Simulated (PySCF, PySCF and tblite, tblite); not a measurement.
**C₆H₁₆O₂Si: conformers and averaged spectra**

Aim: find the conformers of C₆H₁₆O₂Si (`CCO[Si](C)(C)OCC`), weigh them, and average their properties.

Computed with tblite 0.8.0 (tight binding) and PySCF 2.14.0 (DFT, with response routines of our own); each step states its level. Atoms count from 0 throughout.

## 1. The molecule as given

25 atoms, charge 0, multiplicity 1; geometry from: MMFF94s geometry.

Bonds of the start (Å): C0–C1 1.53, C0–H10 1.10, C0–H11 1.09, C0–H9 1.09, C1–H12 1.12, C1–H13 1.09, C1–O2 1.42, C4–H14 1.09, C4–H15 1.09, C4–H16 1.09, C5–H17 1.09, C5–H18 1.09, C5–H19 1.09, C7–C8 1.51, C7–H20 1.10, C7–H21 1.10, C8–H22 1.11, C8–H23 1.11, C8–H24 1.10, O2–Si3 1.68, O6–C7 1.42, Si3–C4 1.87, Si3–C5 1.89, Si3–O6 1.67.

## 2. GFN2-xTB relaxation, conformer 1

The job: settings as JSON, then the geometry in Å.

```
{"job": {"xc": "GFN2-xTB", "basis": "xTB", "kind": "relax"}, "charge": 0, "multiplicity": 1}
C      3.560500     1.180100    -0.291100
C      2.105800     0.938300     0.107400
O      1.637500    -0.189100    -0.615500
Si     0.086200    -0.752200    -0.308500
C     -0.485100    -1.849300    -1.712100
C      0.098500    -1.803800     1.259100
O     -0.921100     0.567100    -0.116700
C     -2.313600     0.366500     0.062100
C     -2.968700     1.714600     0.255300
H      4.164400     0.300800    -0.079400
H      3.617800     1.374000    -1.367600
H      3.963300     2.035700     0.251000
H      2.064900     0.737200     1.205500
H      1.517700     1.824700    -0.111900
H      0.211300    -2.666600    -1.872000
H     -0.544300    -1.269100    -2.634700
H     -1.471300    -2.265900    -1.511700
H      0.397900    -1.205600     2.125100
H      0.811400    -2.627800     1.168600
H     -0.882000    -2.220900     1.465500
H     -2.751500    -0.112900    -0.825200
H     -2.516700    -0.260600     0.938800
H     -2.549000     2.232100     1.142900
H     -4.060400     1.606900     0.388100
H     -2.784300     2.369800    -0.605500
```

Command:

```console
> OMP_NUM_THREADS=1 python ens_run.py task.json out
```

This one command runs the whole study; its stages follow in the order run.

The log of the run:

```text
step      E/eV     max force
  0    -841.92076    1.602
  1    -842.01443    0.866
  2    -842.04243    0.452
  3    -842.05592    0.379
  4    -842.06501    0.185
  5    -842.07038    0.235
  6    -842.07690    0.213
  7    -842.08164    0.186
  8    -842.08540    0.113
  9    -842.08843    0.108
 10    -842.09120    0.094
 11    -842.09349    0.108
 12    -842.09535    0.082
 13    -842.09706    0.084
 14    -842.09894    0.085
 15    -842.10112    0.099
 16    -842.10366    0.142
 17    -842.10646    0.157
 18    -842.10906    0.127
 19    -842.11109    0.073
 20    -842.11269    0.074
 21    -842.11438    0.104
 22    -842.11655    0.112
 23    -842.11903    0.114
 24    -842.12132    0.089
 25    -842.12323    0.085
 26    -842.12490    0.086
 27    -842.12632    0.074
 28    -842.12745    0.056
 29    -842.12830    0.049
 30    -842.12892    0.049
 31    -842.12936    0.042
 32    -842.12964    0.030
 33    -842.12964    0.030
 34    -842.12977    0.027
 35    -842.13019    0.032
 36    -842.13035    0.030
 37    -842.13073    0.036
 38    -842.13103    0.035
 39    -842.13138    0.034
 40    -842.13164    0.031
 41    -842.13187    0.029
 42    -842.13210    0.029
 43    -842.13231    0.029
 44    -842.13246    0.025
 45    -842.13256    0.020
 46    -842.13267    0.020
 47    -842.13280    0.027
 48    -842.13292    0.024
 49    -842.13301    0.019
 50    -842.13308    0.019
 51    -842.13314    0.018
 52    -842.13322    0.024
 53    -842.13329    0.022
 54    -842.13336    0.018
 55    -842.13344    0.023
 56    -842.13353    0.031
 57    -842.13364    0.038
 58    -842.13376    0.039
 59    -842.13390    0.033
 60    -842.13406    0.027
 61    -842.13422    0.022
 62    -842.13437    0.038
 63    -842.13451    0.047
 64    -842.13468    0.043
 65    -842.13489    0.030
 66    -842.13510    0.028
 67    -842.13526    0.025
 68    -842.13535    0.029
 69    -842.13542    0.024
 70    -842.13551    0.019
 71    -842.13562    0.023
 72    -842.13573    0.026
 73    -842.13582    0.027
 74    -842.13589    0.023
 75    -842.13596    0.019
 76    -842.13603    0.027
 77    -842.13611    0.027
 78    -842.13618    0.021
 79    -842.13623    0.021
 80    -842.13629    0.018
 81    -842.13638    0.023
 82    -842.13649    0.026
 83    -842.13660    0.026
 84    -842.13673    0.023
 85    -842.13685    0.027
 86    -842.13698    0.024
 87    -842.13709    0.027
 88    -842.13719    0.028
 89    -842.13728    0.026
 90    -842.13739    0.024
 91    -842.13749    0.021
 92    -842.13758    0.015
 93    -842.13764    0.019
 94    -842.13769    0.023
 95    -842.13775    0.023
 96    -842.13780    0.016
 97    -842.13788    0.018
 98    -842.13798    0.017
 99    -842.13805    0.017
100    -842.13812    0.018
101    -842.13818    0.016
102    -842.13825    0.016
103    -842.13831    0.017
104    -842.13835    0.012
105    -842.13837    0.008
106    -842.13839    0.010
107    -842.13842    0.015
108    -842.13847    0.018
109    -842.13852    0.020
110    -842.13858    0.020
111    -842.13865    0.022
112    -842.13875    0.026
113    -842.13889    0.028
114    -842.13900    0.027
115    -842.13905    0.019
116    -842.13909    0.012
117    -842.13913    0.014
118    -842.13921    0.017
119    -842.13928    0.022
120    -842.13936    0.020
121    -842.13942    0.016
122    -842.13948    0.014
123    -842.13953    0.014
124    -842.13957    0.011
125    -842.13960    0.010
126    -842.13962    0.010
127    -842.13964    0.010
128    -842.13966    0.012
129    -842.13969    0.011
130    -842.13972    0.011
131    -842.13976    0.012
132    -842.13979    0.012
133    -842.13982    0.012
134    -842.13985    0.015
135    -842.13988    0.015
136    -842.13993    0.015
137    -842.14001    0.023
138    -842.14014    0.031
139    -842.14031    0.033
140    -842.14034    0.049
141    -842.14053    0.026
142    -842.14060    0.021
143    -842.14077    0.016
144    -842.14083    0.015
145    -842.14093    0.016
146    -842.14097    0.017
147    -842.14104    0.015
148    -842.14110    0.014
149    -842.14117    0.016
150    -842.14123    0.020
151    -842.14128    0.018
152    -842.14132    0.012
153    -842.14135    0.010
154    -842.14138    0.008
155    -842.14140    0.008
156    -842.14141    0.008
157    -842.14143    0.010
158    -842.14144    0.011
159    -842.14146    0.008
160    -842.14147    0.008
161    -842.14149    0.008
162    -842.14150    0.010
163    -842.14153    0.013
164    -842.14155    0.012
165    -842.14158    0.012
166    -842.14161    0.011
167    -842.14165    0.017
168    -842.14169    0.022
169    -842.14173    0.018
170    -842.14178    0.015
171    -842.14184    0.017
172    -842.14187    0.017
173    -842.14196    0.020
174    -842.14204    0.022
175    -842.14212    0.020
176    -842.14220    0.028
177    -842.14222    0.029
178    -842.14234    0.021
179    -842.14240    0.022
180    -842.14247    0.016
181    -842.14251    0.016
182    -842.14259    0.017
183    -842.14264    0.012
184    -842.14269    0.010
185    -842.14271    0.011
186    -842.14273    0.013
187    -842.14276    0.013
188    -842.14278    0.011
189    -842.14280    0.009
190    -842.14283    0.011
191    -842.14285    0.010
192    -842.14287    0.010
193    -842.14290    0.008
194    -842.14292    0.009
195    -842.14294    0.009
196    -842.14296    0.010
197    -842.14297    0.008
198    -842.14299    0.009
199    -842.14300    0.009
200    -842.14301    0.008
201    -842.14302    0.008
202    -842.14303    0.007
203    -842.14304    0.006
204    -842.14305    0.007
205    -842.14307    0.010
206    -842.14309    0.012
207    -842.14310    0.011
208    -842.14313    0.011
209    -842.14315    0.011
210    -842.14318    0.009
211    -842.14319    0.008
212    -842.14321    0.008
213    -842.14322    0.008
214    -842.14324    0.009
215    -842.14326    0.007
216    -842.14326    0.005
217    -842.14327    0.005
218    -842.14328    0.005
219    -842.14328    0.006
220    -842.14329    0.006
221    -842.14330    0.005
222    -842.14330    0.005
223    -842.14331    0.004
```

It took 1.7 s on 1 thread of Intel Xeon 6975P-C, shared host.

The energy fell by 0.223 eV, and the atoms moved 0.33 Å (root mean square).

## 3. GFN2-xTB relaxation, conformer 2

The job: settings as JSON, then the geometry in Å.

```
{"job": {"xc": "GFN2-xTB", "basis": "xTB", "kind": "relax"}, "charge": 0, "multiplicity": 1}
C     -3.599600     1.442600    -0.121600
C     -2.642100     0.282800    -0.125400
O     -1.307400     0.795900    -0.032400
Si    -0.009800    -0.239000    -0.019200
C     -0.119500    -1.403900     1.474500
C      0.018800    -1.297800    -1.571000
O      1.368400     0.705100     0.082900
C      2.655100     0.091000     0.129600
C      3.703200     1.176900     0.213500
H     -4.645800     1.091500    -0.176900
H     -3.495700     2.045300     0.785300
H     -3.414100     2.104700    -0.968300
H     -2.856100    -0.362000     0.757500
H     -2.763200    -0.302500    -1.039700
H     -0.143400    -0.822100     2.401700
H      0.739700    -2.075400     1.509300
H     -1.023700    -2.009100     1.419800
H      0.086100    -0.668300    -2.457300
H     -0.882000    -1.903300    -1.638900
H      0.890900    -1.969000    -1.558100
H      2.733000    -0.559800     1.006400
H      2.818900    -0.501900    -0.781000
H      4.710700     0.761100     0.257400
H      3.538100     1.784500     1.107000
H      3.628200     1.856900    -0.645900
```

The log of the run:

```text
step      E/eV     max force
  0    -841.91264    1.354
  1    -841.98596    0.408
  2    -842.00201    0.242
  3    -842.01220    0.346
  4    -842.02096    0.249
  5    -842.02853    0.227
  6    -842.03897    0.272
  7    -842.05029    0.271
  8    -842.05988    0.219
  9    -842.06613    0.147
 10    -842.07001    0.116
 11    -842.07298    0.172
 12    -842.07534    0.138
 13    -842.07695    0.075
 14    -842.07825    0.066
 15    -842.07971    0.101
 16    -842.08143    0.116
 17    -842.08317    0.106
 18    -842.08460    0.082
 19    -842.08574    0.089
 20    -842.08694    0.094
 21    -842.08871    0.096
 22    -842.09164    0.129
 23    -842.09602    0.170
 24    -842.10087    0.155
 25    -842.10497    0.118
 26    -842.10869    0.129
 27    -842.11175    0.121
 28    -842.11424    0.102
 29    -842.11682    0.090
 30    -842.11934    0.092
 31    -842.12167    0.096
 32    -842.12339    0.077
 33    -842.12475    0.079
 34    -842.12642    0.080
 35    -842.12862    0.096
 36    -842.13114    0.118
 37    -842.13355    0.096
 38    -842.13552    0.073
 39    -842.13678    0.059
 40    -842.13742    0.047
 41    -842.13778    0.033
 42    -842.13778    0.033
 43    -842.13794    0.028
 44    -842.13840    0.034
 45    -842.13863    0.040
 46    -842.13931    0.056
 47    -842.13985    0.060
 48    -842.14041    0.057
 49    -842.14092    0.058
 50    -842.14157    0.063
 51    -842.14227    0.062
 52    -842.14285    0.042
 53    -842.14324    0.039
 54    -842.14356    0.042
 55    -842.14386    0.035
 56    -842.14410    0.032
 57    -842.14426    0.025
 58    -842.14441    0.033
 59    -842.14457    0.035
 60    -842.14471    0.027
 61    -842.14478    0.015
 62    -842.14483    0.013
 63    -842.14487    0.020
 64    -842.14493    0.019
 65    -842.14500    0.017
 66    -842.14504    0.014
 67    -842.14507    0.012
 68    -842.14509    0.013
 69    -842.14512    0.011
 70    -842.14514    0.011
 71    -842.14515    0.010
 72    -842.14517    0.012
 73    -842.14518    0.009
 74    -842.14520    0.008
 75    -842.14521    0.007
 76    -842.14522    0.010
 77    -842.14523    0.012
 78    -842.14525    0.010
 79    -842.14527    0.011
 80    -842.14530    0.014
 81    -842.14535    0.020
 82    -842.14541    0.024
 83    -842.14551    0.024
 84    -842.14561    0.023
 85    -842.14568    0.018
 86    -842.14573    0.015
 87    -842.14576    0.014
 88    -842.14580    0.013
 89    -842.14584    0.015
 90    -842.14587    0.011
 91    -842.14589    0.010
 92    -842.14591    0.007
 93    -842.14592    0.008
 94    -842.14593    0.005
 95    -842.14593    0.003
```

Run time: 0.74 s. Hardware: 1 thread of Intel Xeon 6975P-C, shared host.

Gain 0.233 eV; displacement 0.31 Å root mean square.

## 4. GFN2-xTB relaxation, conformer 3

The job: settings as JSON, then the geometry in Å.

```
{"job": {"xc": "GFN2-xTB", "basis": "xTB", "kind": "relax"}, "charge": 0, "multiplicity": 1}
C     -2.759900     1.863600     0.278900
C     -1.718800     0.897300     0.765000
O     -1.298300     0.079400    -0.320400
Si    -0.082800    -1.028500    -0.105600
C     -0.548200    -2.277000     1.242700
C      0.205100    -1.995300    -1.688100
O      1.297900    -0.198200     0.353500
C      1.849700     0.770000    -0.530000
C      3.031700     1.422100     0.152100
H     -2.371200     2.492800    -0.518400
H     -3.629600     1.325600    -0.137000
H     -3.119500     2.508000     1.093700
H     -0.869400     1.458800     1.187900
H     -2.138400     0.269600     1.566600
H     -0.691900    -1.767200     2.200100
H      0.237400    -3.024700     1.365500
H     -1.475400    -2.787000     0.978200
H      1.042800    -2.698100    -1.566300
H      0.443800    -1.313300    -2.505100
H     -0.676100    -2.566000    -1.951300
H      2.181900     0.288800    -1.453300
H      1.097500     1.533900    -0.781000
H      3.489900     2.184900    -0.485900
H      3.777200     0.672900     0.415700
H      2.713700     1.911800     1.086100
```

The log of the run:

```text
step      E/eV     max force
  0    -841.91071    1.125
  1    -841.96116    0.415
  2    -841.97620    0.239
  3    -841.98572    0.190
  4    -841.99188    0.187
  5    -841.99727    0.187
  6    -842.00351    0.176
  7    -842.00849    0.131
  8    -842.01136    0.095
  9    -842.01310    0.087
 10    -842.01481    0.094
 11    -842.01701    0.111
 12    -842.01981    0.135
 13    -842.02353    0.128
 14    -842.02887    0.143
 15    -842.03641    0.225
 16    -842.04507    0.239
 17    -842.05255    0.182
 18    -842.05807    0.132
 19    -842.06196    0.122
 20    -842.06515    0.131
 21    -842.06812    0.113
 22    -842.07081    0.117
 23    -842.07371    0.111
 24    -842.07729    0.190
 25    -842.08146    0.226
 26    -842.08537    0.180
 27    -842.08836    0.107
 28    -842.09039    0.093
 29    -842.09189    0.085
 30    -842.09327    0.086
 31    -842.09457    0.069
 32    -842.09575    0.078
 33    -842.09676    0.066
 34    -842.09765    0.061
 35    -842.09854    0.063
 36    -842.09954    0.060
 37    -842.10053    0.063
 38    -842.10137    0.064
 39    -842.10209    0.053
 40    -842.10286    0.061
 41    -842.10373    0.070
 42    -842.10463    0.071
 43    -842.10551    0.077
 44    -842.10644    0.067
 45    -842.10745    0.073
 46    -842.10833    0.059
 47    -842.10888    0.052
 48    -842.10923    0.047
 49    -842.10959    0.053
 50    -842.10999    0.051
 51    -842.11032    0.033
 52    -842.11032    0.033
 53    -842.11044    0.024
 54    -842.11064    0.027
 55    -842.11074    0.035
 56    -842.11096    0.033
 57    -842.11109    0.030
 58    -842.11125    0.028
 59    -842.11142    0.039
 60    -842.11164    0.046
 61    -842.11185    0.030
 62    -842.11199    0.022
 63    -842.11207    0.025
 64    -842.11215    0.025
 65    -842.11222    0.019
 66    -842.11228    0.017
 67    -842.11232    0.015
 68    -842.11236    0.018
 69    -842.11239    0.013
 70    -842.11242    0.013
 71    -842.11244    0.013
 72    -842.11247    0.015
 73    -842.11249    0.017
 74    -842.11252    0.010
 75    -842.11255    0.011
 76    -842.11257    0.015
 77    -842.11261    0.021
 78    -842.11266    0.022
 79    -842.11270    0.018
 80    -842.11274    0.016
 81    -842.11277    0.016
 82    -842.11279    0.012
 83    -842.11281    0.008
 84    -842.11282    0.008
 85    -842.11283    0.013
 86    -842.11286    0.017
 87    -842.11288    0.013
 88    -842.11290    0.009
 89    -842.11291    0.008
 90    -842.11292    0.010
 91    -842.11293    0.008
 92    -842.11294    0.006
 93    -842.11295    0.006
 94    -842.11296    0.009
 95    -842.11297    0.011
 96    -842.11299    0.007
 97    -842.11300    0.007
 98    -842.11301    0.008
 99    -842.11302    0.013
100    -842.11304    0.013
101    -842.11305    0.009
102    -842.11307    0.011
103    -842.11310    0.015
104    -842.11314    0.025
105    -842.11320    0.029
106    -842.11326    0.019
107    -842.11331    0.014
108    -842.11334    0.014
109    -842.11337    0.020
110    -842.11341    0.018
111    -842.11343    0.008
112    -842.11344    0.006
113    -842.11345    0.007
114    -842.11346    0.009
115    -842.11346    0.005
116    -842.11347    0.004
```

Wall time 0.91 s (1 thread of Intel Xeon 6975P-C, shared host).

Gain 0.203 eV; displacement 0.31 Å root mean square.

## 5. GFN2-xTB relaxation, conformer 4

The job: settings as JSON, then the geometry in Å.

```
{"job": {"xc": "GFN2-xTB", "basis": "xTB", "kind": "relax"}, "charge": 0, "multiplicity": 1}
C     -2.731900     1.708500    -0.712000
C     -1.916600     0.772800     0.132600
O     -1.068100     0.002400    -0.717200
Si     0.044800    -1.051700    -0.090700
C     -0.297700    -1.466000     1.728100
C     -0.018100    -2.677400    -1.043100
O      1.566200    -0.369700    -0.239300
C      1.746300     1.013600     0.057900
C      3.221200     1.335400    -0.077100
H     -3.350500     1.148500    -1.425400
H     -3.406500     2.317400    -0.090800
H     -2.095600     2.373100    -1.289500
H     -1.314700     1.356900     0.856200
H     -2.577900     0.105800     0.701000
H     -0.257400    -0.554200     2.340800
H      0.443900    -2.170600     2.112600
H     -1.285700    -1.911700     1.838300
H     -1.003100    -3.142700    -0.957000
H      0.728800    -3.377500    -0.647300
H      0.202500    -2.500700    -2.093500
H      1.166400     1.628600    -0.650200
H      1.409000     1.237800     1.076300
H      3.816200     0.738800     0.625300
H      3.393400     2.388600     0.133000
H      3.574100     1.118000    -1.085500
```

The log of the run:

```text
step      E/eV     max force
  0    -841.88216    1.098
  1    -841.93801    0.583
  2    -841.95865    0.277
  3    -841.96652    0.223
  4    -841.97083    0.162
  5    -841.97393    0.167
  6    -841.97868    0.180
  7    -841.98286    0.187
  8    -841.98600    0.122
  9    -841.98805    0.127
 10    -841.98984    0.121
 11    -841.99185    0.158
 12    -841.99425    0.167
 13    -841.99717    0.134
 14    -842.00082    0.133
 15    -842.00525    0.156
 16    -842.01009    0.155
 17    -842.01440    0.118
 18    -842.01738    0.106
 19    -842.01931    0.090
 20    -842.02102    0.099
 21    -842.02283    0.088
 22    -842.02481    0.095
 23    -842.02701    0.110
 24    -842.02944    0.140
 25    -842.03184    0.127
 26    -842.03370    0.080
 27    -842.03500    0.071
 28    -842.03601    0.067
 29    -842.03694    0.077
 30    -842.03784    0.069
 31    -842.03860    0.064
 32    -842.03917    0.051
 33    -842.03970    0.054
 34    -842.04030    0.052
 35    -842.04097    0.062
 36    -842.04163    0.054
 37    -842.04216    0.047
 38    -842.04258    0.041
 39    -842.04296    0.045
 40    -842.04328    0.040
 41    -842.04352    0.030
 42    -842.04352    0.030
 43    -842.04363    0.028
 44    -842.04392    0.030
 45    -842.04400    0.030
 46    -842.04421    0.023
 47    -842.04435    0.029
 48    -842.04457    0.032
 49    -842.04479    0.036
 50    -842.04505    0.040
 51    -842.04529    0.041
 52    -842.04556    0.039
 53    -842.04584    0.034
 54    -842.04610    0.029
 55    -842.04631    0.026
 56    -842.04647    0.030
 57    -842.04662    0.028
 58    -842.04680    0.030
 59    -842.04699    0.034
 60    -842.04717    0.027
 61    -842.04732    0.027
 62    -842.04746    0.025
 63    -842.04760    0.025
 64    -842.04773    0.024
 65    -842.04790    0.028
 66    -842.04808    0.033
 67    -842.04826    0.028
 68    -842.04841    0.026
 69    -842.04853    0.024
 70    -842.04863    0.024
 71    -842.04874    0.024
 72    -842.04883    0.024
 73    -842.04893    0.021
 74    -842.04903    0.026
 75    -842.04916    0.028
 76    -842.04931    0.032
 77    -842.04946    0.027
 78    -842.04961    0.024
 79    -842.04977    0.035
 80    -842.04999    0.046
 81    -842.05031    0.069
 82    -842.05076    0.081
 83    -842.05133    0.072
 84    -842.05199    0.048
 85    -842.05265    0.047
 86    -842.05322    0.047
 87    -842.05368    0.046
 88    -842.05406    0.036
 89    -842.05443    0.034
 90    -842.05478    0.043
 91    -842.05320    0.131
 92    -842.05516    0.042
 93    -842.05528    0.034
 94    -842.05558    0.027
 95    -842.05568    0.028
 96    -842.05590    0.021
 97    -842.05598    0.020
 98    -842.05607    0.022
 99    -842.05618    0.031
100    -842.05632    0.031
101    -842.05647    0.025
102    -842.05659    0.025
103    -842.05671    0.025
104    -842.05681    0.023
105    -842.05690    0.018
106    -842.05695    0.014
107    -842.05699    0.013
108    -842.05702    0.012
109    -842.05706    0.014
110    -842.05709    0.016
111    -842.05713    0.017
112    -842.05716    0.012
113    -842.05719    0.013
114    -842.05722    0.012
115    -842.05725    0.012
116    -842.05727    0.008
117    -842.05729    0.009
118    -842.05732    0.010
119    -842.05735    0.012
120    -842.05739    0.014
121    -842.05743    0.013
122    -842.05747    0.011
123    -842.05750    0.014
124    -842.05754    0.015
125    -842.05757    0.016
126    -842.05760    0.011
127    -842.05761    0.009
128    -842.05763    0.011
129    -842.05765    0.015
130    -842.05768    0.017
131    -842.05770    0.014
132    -842.05773    0.011
133    -842.05775    0.009
134    -842.05776    0.007
135    -842.05777    0.006
136    -842.05778    0.007
137    -842.05779    0.008
138    -842.05780    0.008
139    -842.05781    0.008
140    -842.05782    0.008
141    -842.05783    0.006
142    -842.05784    0.006
143    -842.05785    0.006
144    -842.05786    0.005
145    -842.05787    0.006
146    -842.05788    0.006
147    -842.05788    0.005
148    -842.05789    0.005
149    -842.05789    0.005
150    -842.05790    0.006
151    -842.05790    0.005
152    -842.05791    0.005
153    -842.05791    0.004
```

Run time: 1.1 s. Hardware: 1 thread of Intel Xeon 6975P-C, shared host.

Relaxing gained 0.176 eV and moved the atoms by 0.35 Å on average (rms).

[end of part 1 of 4]
